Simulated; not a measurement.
# MnSe (Fm-3m): band structure in Python

Program: an electronic-structure code, driven from Python. Level of theory: DFT LDA+U, plane waves, PAW. These are calculated values, not measurements.

### 1 Starting point

It takes space group Fm-3m (No. 225, cubic). Conventional cell: a = 5.440 Å, b = 5.440 Å, c = 5.440 Å, α = 90.00°, β = 90.00°, γ = 90.00°. Mn (site symmetry m-3m) has 6 Se at 2.72 Å as nearest neighbours. Se (site symmetry m-3m) is surrounded by 6 Mn at 2.72 Å.

No structure file is read: the coordinates are typed or built in the script.

### 2 The script

The input, run_bands.py:

```python
"""Bands of MnSe along a path through the zone."""

import dft as az
import matplotlib.pyplot as plt
import numpy as np


def main() -> None:
    structure = (
        az.Lattice.of((0.0, 2.72, 2.72), (2.72, 0.0, 2.72), (2.72, 2.72, 0.0))
        .atom("Mn", (0.0, 0.0, 0.0))
        .atom("Se", (0.5, 0.5, 0.5))
        .moments(Mn=4)
    )

    # vertices of the path, as fractions of the reciprocal vectors
    path = [
        ("K", (0.375, 0.375, 0.75)),
        ("G", (0.0, 0.0, 0.0)),
        ("L", (0.5, 0.5, 0.5)),
        ("W", (0.5, 0.25, 0.75)),
        ("X", (0.5, 0.0, 0.5)),
    ]
    model = (
        structure.calculation()
        .functional("lda")
        .pseudopotentials("paw")
        .kpoints(10, 10, 10)
        .occupations("cold", width=0.05)
        .spin(az.SpinTreatment.COLLINEAR)
        .hubbard("Mn", "d", u_eff=6.0)
        .band_structure([point for _, point in path], intervals=10)
        .scf(extra_bands=10)
        .density_of_states(energy_step=0.05, method="smearing", broadening_width=0.15, projected=True)
    )
    session = model.session()
    planned = session.plan(threads=1)
    result = planned.execute()
    data = result.report

    n_atoms = len(data["lattice"]["sites"])
    print("F =", round(data["free_energy_ev"], 4), "eV for", n_atoms, "atoms")
    print("E(sigma -> 0) =", round(data["energy_sigma0_ev"], 4), "eV, TS =", round(data["entropy_ts_ev"], 5), "eV")
    print("closed by", data["closed_by"], "after", data["n_iterations"], "iterations")

    print("Hubbard energy {:.4f} eV".format(data["components"]["e_hubbard"]))
    print(sorted(data["hubbard"]))

    # first and second moments of the projected d states
    dos = result.density_of_states()
    energy = np.asarray(dos.energies_ev) - dos.fermi_ev
    window = (energy > -10) & (energy < 4)
    for index, site in enumerate(result.projected_density_of_states().sites):
        for shell in site.shells:
            if shell.l == 2:
                g = sum(np.sum(part.g_bin_mean_per_ev, axis=0) for part in shell.curves)[window]
                if g.sum() > 1e-6:
                    centre = (g * energy[window]).sum() / g.sum()
                    width = np.sqrt((g * (energy[window] - centre) ** 2).sum() / g.sum())
                    print(f"site {index} {site.species} {shell.label}: centre {centre:.3f} eV, rms width {width:.3f} eV")

    bands = result.band_structure()
    fermi = bands.fermi_energy_ev
    print(f"zero of the bands: {fermi:.3f} eV, the Fermi level found on the SCF mesh")
    reciprocal = 2 * np.pi * np.linalg.inv(result.lattice.cell_ang).T
    steps = np.linalg.norm(np.diff(bands.kpoints_frac @ reciprocal, axis=0), axis=1)
    distance = np.concatenate([[0], np.cumsum(steps)])
    fig, ax = plt.subplots(figsize=(5, 4))
    for channel, colour in zip(bands.channels, ("C0", "C3")):
        ax.plot(distance, channel.eigenvalues_ev - fermi, colour, lw=1)
    ax.set_xticks(distance[::10], [label for label, _ in path])
    ax.set(ylim=(-4, 4), ylabel="E - E_F (eV)", xlim=(0, distance[-1]))
    ax.grid(axis="x")
    fig.savefig("bands.png", dpi=100)
    first = bands.channels[0].eigenvalues_ev - fermi
    near = np.argsort(np.abs(first.mean(axis=0)))[:4]
    for band in sorted(near):
        print(f"band {band + 1}: {first[:, band].min():.3f} to {first[:, band].max():.3f} eV")


if __name__ == "__main__":
    main()
```

### 3 The calls as engine input

The engine receives this input:

```yaml
crystal:
  lattice:
    - [0.0, 2.72, 2.72]
    - [2.72, 0.0, 2.72]
    - [2.72, 2.72, 0.0]
  atoms:
    - { symbol: Mn, position: [0.0, 0.0, 0.0] }
    - { symbol: Se, position: [0.5, 0.5, 0.5] }
kpoints:
  mp_grid:
    grid: [10, 10, 10]
  band_path:
    path:
      - [0.375, 0.375, 0.75]
      - [0.0, 0.0, 0.0]
      - [0.5, 0.5, 0.5]
      - [0.5, 0.25, 0.75]
      - [0.5, 0.0, 0.5]
    npoints: 10
hamiltonian:
  xc: lda
  pseudopotentials:
    kind: paw
  hubbard:
    - { species: Mn, l: d, u_eff: 6.0 }
magnetization:
  spin_polarized: true
  per_species:
    Mn: 4.0
scf:
  n_extra_bands: 10
  occupations:
    method: cold
    width: 0.05
output:
  dos:
    de: 0.05
    method:
      smearing:
        sigma: 0.15
    projected: true
```

### 4 The run

Command:

```
> python run_bands.py
```

Q: Estimate wall time and peak memory on 1 thread of Arm Neoverse V1, shared host.

About 14 s, with a peak of 0.48 GiB.
